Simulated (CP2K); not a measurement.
# C2H4Al2F2 (SMILES F/C=[C](\[AlH2])[AlH][F]): GFN2-xTB

Aim: the vertical ionisation energy of C2H4Al2F2 at GFN2-xTB, from 2 runs. Input form: an ASE script.

The calculation is run with CP2K 2026.2.

3 further runs of the same task are left out: 3 set aside as unsound or not needed.

**1. The structure to begin with**

C2H4Al2F2 has 10 atoms, charge 0, and is taken as a singlet. As SMILES, `F/C=[C](\[AlH2])[AlH][F]`. Geometry: a rough force-field guess. This is one conformer, not always the lowest.

Bond lengths: F1–C2 1.339 Å, C2–C3 1.317 Å, C3–Al4 1.972 Å, C3–Al5 2.000 Å, Al5–F6 1.828 Å, C2–H7 1.093 Å, Al4–H8 1.623 Å, Al4–H9 1.517 Å, Al5–H10 1.577 Å. Some angles: F1–C2–C3 118.4°, C2–C3–Al4 126.0°, C2–C3–Al5 120.9°, Al4–C3–Al5 113.1°, C3–Al5–F6 119.2°, F1–C2–H7 122.0°, C3–C2–H7 119.5°, C3–Al4–H8 116.3°, C3–Al4–H9 123.4°, C3–Al5–H10 121.2°.

**2. Energy and forces at GFN2-xTB**

molecule.xyz reads:

```xyz
10

F     -2.441400    -0.172600     0.678100
C     -1.335600     0.582000     0.647800
C     -0.253000     0.085400     0.085200
Al    -0.087500    -1.702700    -0.729600
Al     1.458200     1.120000     0.061200
F      1.501300     2.789900     0.804600
H     -1.300600     1.577700     1.096600
H     -1.435000    -2.606200    -0.758800
H      1.203500    -2.234000    -1.322700
H      2.773100     0.509300    -0.559600
```

calc.py reads:

```python
import numpy as np
from ase.io import read
from ase.calculators.cp2k import CP2K

atoms = read("molecule.xyz")
atoms.set_cell([15.2, 15.4, 12.4])
atoms.center()
template = """
&FORCE_EVAL
    METHOD QS
    &DFT
        &QS
            METHOD XTB
            EPS_DEFAULT 1.0E-10
            &XTB
                GFN_TYPE TBLITE
                &TBLITE
                    METHOD GFN2
                &END TBLITE
                CHECK_ATOMIC_CHARGES F
            &END XTB
        &END QS
        &POISSON
            PERIODIC NONE
            POISSON_SOLVER ANALYTIC
        &END POISSON
        &SCF
            SCF_GUESS ATOMIC
            EPS_SCF 1.0E-07
            MAX_SCF 150
            ADDED_MOS 4
            &DIAGONALIZATION
                ALGORITHM STANDARD
            &END DIAGONALIZATION
            &MIXING
                METHOD DIRECT_P_MIXING
                ALPHA 0.4
            &END MIXING
        &END SCF
        &PRINT
            &MOMENTS
                PERIODIC F
                REFERENCE COM
                MAX_MOMENT 1
            &END MOMENTS
            &MO ON
                ENERGIES T
                OCCUPATION_NUMBERS T
                NDIGITS 6
                &EACH
                    QS_SCF 0
                &END EACH
                ADD_LAST NUMERIC
            &END MO
            &HIRSHFELD OFF
            &END HIRSHFELD
        &END PRINT
    &END DFT
    &SUBSYS
    &END SUBSYS
&END FORCE_EVAL
"""
calculator = CP2K(command="cp2k.psmp -s", label="calc", inp=template, basis_set=None, basis_set_file=None, potential_file=None, pseudo_potential=None, xc=None, cutoff=None, max_scf=None, charge=None, uks=False,
            force_eval_method=None, print_level="LOW", poisson_solver=None, stress_tensor=False)
atoms.calc = calculator
print("E / eV:", round(atoms.get_potential_energy(), 6))
forces = atoms.get_forces()
print(np.array2string(forces, precision=5, suppress_small=True))
print("largest force / (eV/A): %.4f" % np.linalg.norm(forces, axis=1).max())
```

Command:

```
$ OMP_NUM_THREADS=1 python calc.py
```

What it wrote:

```text
E / eV: -488.17534
[[-0.54625  0.46593  0.34818]
 [ 0.3423   0.39545  0.17984]
 [ 1.7167  -0.34364 -0.68888]
 [-1.36513 -0.50074  0.1075 ]
 [ 0.18878  2.15496  0.93656]
 [ 0.01529 -2.34432 -1.07016]
 [-1.02729 -0.22028  0.18195]
 [ 0.7213   0.25223 -0.07245]
 [ 0.3543  -0.07709 -0.11657]
 [-0.39999  0.21749  0.19403]]
largest force / (eV/A): 2.5771
```

calc.out, shortened:

```text
CP2K| version string:                                       CP2K version 2026.2
[...]
 GLOBAL| Method name                                                        CP2K
[...]
 GLOBAL| Run type                                                   ENERGY_FORCE
[...]
 *** WARNING in qs_kind_types.F:2330 :: Information provided in the input ***
 *** file regarding BASIS for KIND <F> will be ignored!                   ***
 *** WARNING in qs_kind_types.F:2330 :: Information provided in the input ***
 *** file regarding BASIS for KIND <C> will be ignored!                   ***
 *** WARNING in qs_kind_types.F:2330 :: Information provided in the input ***
 *** file regarding BASIS for KIND <Al> will be ignored!                  ***
 *** WARNING in qs_kind_types.F:2330 :: Information provided in the input ***
 *** file regarding BASIS for KIND <H> will be ignored!                   ***
[...]
  *** SCF run converged in    19 steps ***
[...]
 ENERGY| Total FORCE_EVAL ( QS ) energy [hartree]            -17.940114418573689
[...]
```

Wall time 1.8 s (1 thread of Intel Xeon Platinum 8488C (Sapphire Rapids), shared host); peak memory 0.19 GiB.

**3. The doublet cation at the same level**

molecule.xyz is that of step 2.

job.py reads:

```python
import numpy as np
from ase.io import read
from ase.calculators.cp2k import CP2K

atoms = read("molecule.xyz")
atoms.set_cell([15.2, 15.4, 12.4])
atoms.center()
cp2k_input = """
&FORCE_EVAL
  METHOD QUICKSTEP
  &DFT
    CHARGE 1
    MULTIPLICITY 2
    UKS T
    &QS
      METHOD XTB
      EPS_DEFAULT 1.0E-10
      &XTB
        GFN_TYPE TBLITE
        &TBLITE
          METHOD GFN2
        &END TBLITE
        CHECK_ATOMIC_CHARGES F
      &END XTB
    &END QS
    &POISSON
      PERIODIC NONE
      POISSON_SOLVER ANALYTIC
    &END POISSON
    ! self-consistent field
    &SCF
      SCF_GUESS ATOMIC
      EPS_SCF 1.0E-07
      MAX_SCF 150
      ADDED_MOS 2
      &DIAGONALIZATION
        ALGORITHM STANDARD
      &END DIAGONALIZATION
      &MIXING
        METHOD DIRECT_P_MIXING
        ALPHA 0.4
      &END MIXING
      &SMEAR ON
        METHOD FERMI_DIRAC
        ELECTRONIC_TEMPERATURE [K] 300
      &END SMEAR
    &END SCF
    ! extra output
    &PRINT
      &MOMENTS
        PERIODIC F
        REFERENCE COM
        MAX_MOMENT 1
      &END MOMENTS
      &MO ON
        ENERGIES T
        OCCUPATION_NUMBERS T
        NDIGITS 6
        &EACH
          QS_SCF 0
        &END EACH
        ADD_LAST NUMERIC
      &END MO
      &HIRSHFELD OFF
      &END HIRSHFELD
    &END PRINT
  &END DFT
  ! atoms, cell and kinds
  &SUBSYS
  &END SUBSYS
&END FORCE_EVAL
"""
calc = CP2K(command="cp2k.psmp -s", label="calc", inp=cp2k_input, basis_set=None, basis_set_file=None, potential_file=None, pseudo_potential=None, xc=None, cutoff=None, max_scf=None, charge=None, uks=False,
            force_eval_method=None, print_level="LOW", poisson_solver=None, stress_tensor=False)
atoms.calc = calc
print("E / eV:", round(atoms.get_potential_energy(), 6))
forces = atoms.get_forces()
print(np.array2string(forces, precision=5, suppress_small=True))
print("largest force / (eV/A): %.4f" % np.linalg.norm(forces, axis=1).max())
```

Command:

```
$ OMP_NUM_THREADS=1 python job.py
```

What it wrote:

```text
E / eV: -474.877984
[[ 0.43023  0.91312  0.2242 ]
 [-0.97905 -0.41967  0.24369]
 [ 0.91613  0.0627  -0.29384]
 [-0.69972 -1.09035 -0.3227 ]
 [ 1.06426  3.06669  1.10902]
 [-0.15578 -2.98534 -1.31724]
 [-0.78724 -0.04645  0.18381]
 [ 0.39129  0.38165  0.07318]
 [ 0.34166  0.094   -0.04046]
 [-0.52178  0.02364  0.14034]]
largest force / (eV/A): 3.4303
```

calc.out, shortened:

```text
CP2K| version string:                                       CP2K version 2026.2
[...]
 GLOBAL| Method name                                                        CP2K
[...]
 GLOBAL| Run type                                                   ENERGY_FORCE
[...]
 *** WARNING in qs_kind_types.F:2330 :: Information provided in the input ***
 *** file regarding BASIS for KIND <F> will be ignored!                   ***
 *** WARNING in qs_kind_types.F:2330 :: Information provided in the input ***
 *** file regarding BASIS for KIND <C> will be ignored!                   ***
 *** WARNING in qs_kind_types.F:2330 :: Information provided in the input ***
 *** file regarding BASIS for KIND <Al> will be ignored!                  ***
 *** WARNING in qs_kind_types.F:2330 :: Information provided in the input ***
 *** file regarding BASIS for KIND <H> will be ignored!                   ***
[...]
  *** SCF run converged in    30 steps ***
[...]
 ENERGY| Total FORCE_EVAL ( QS ) energy [hartree]            -17.451445574013288
[...]
```

It took 2 s on 1 thread of Intel Xeon Platinum 8488C (Sapphire Rapids), shared host; peak memory 0.19 GiB.

**4. Outcome**

Level: GFN2-xTB.

| quantity | value |
| --- | --- |
| singlet C2H4Al2F2: total energy | -17.94011 Eh |
| singlet C2H4Al2F2: dipole moment (from atomic charges alone) | 1.23 D |
| singlet C2H4Al2F2: HOMO energy | -10.49 eV |
| singlet C2H4Al2F2: LUMO energy | -7.58 eV |
| singlet C2H4Al2F2: HOMO–LUMO gap | 2.91 eV |
| doublet cation: total energy | -17.45145 Eh |
| doublet cation: HOMO energy (highest over α and β) | -16.23 eV |
| doublet cation: LUMO energy (lowest over α and β) | -16.07 eV |
| vertical ionisation energy (to the doublet cation) | 13.297 eV |

In words: Removing an electron at fixed nuclei costs 13.30 eV (307 kcal/mol). xTB total energies overstate such differences by several eV unless an empirical shift is taken off; none is applied here. The dipole (singlet C2H4Al2F2) comes from point charges on the atoms alone, without atomic dipoles, so it is partial.
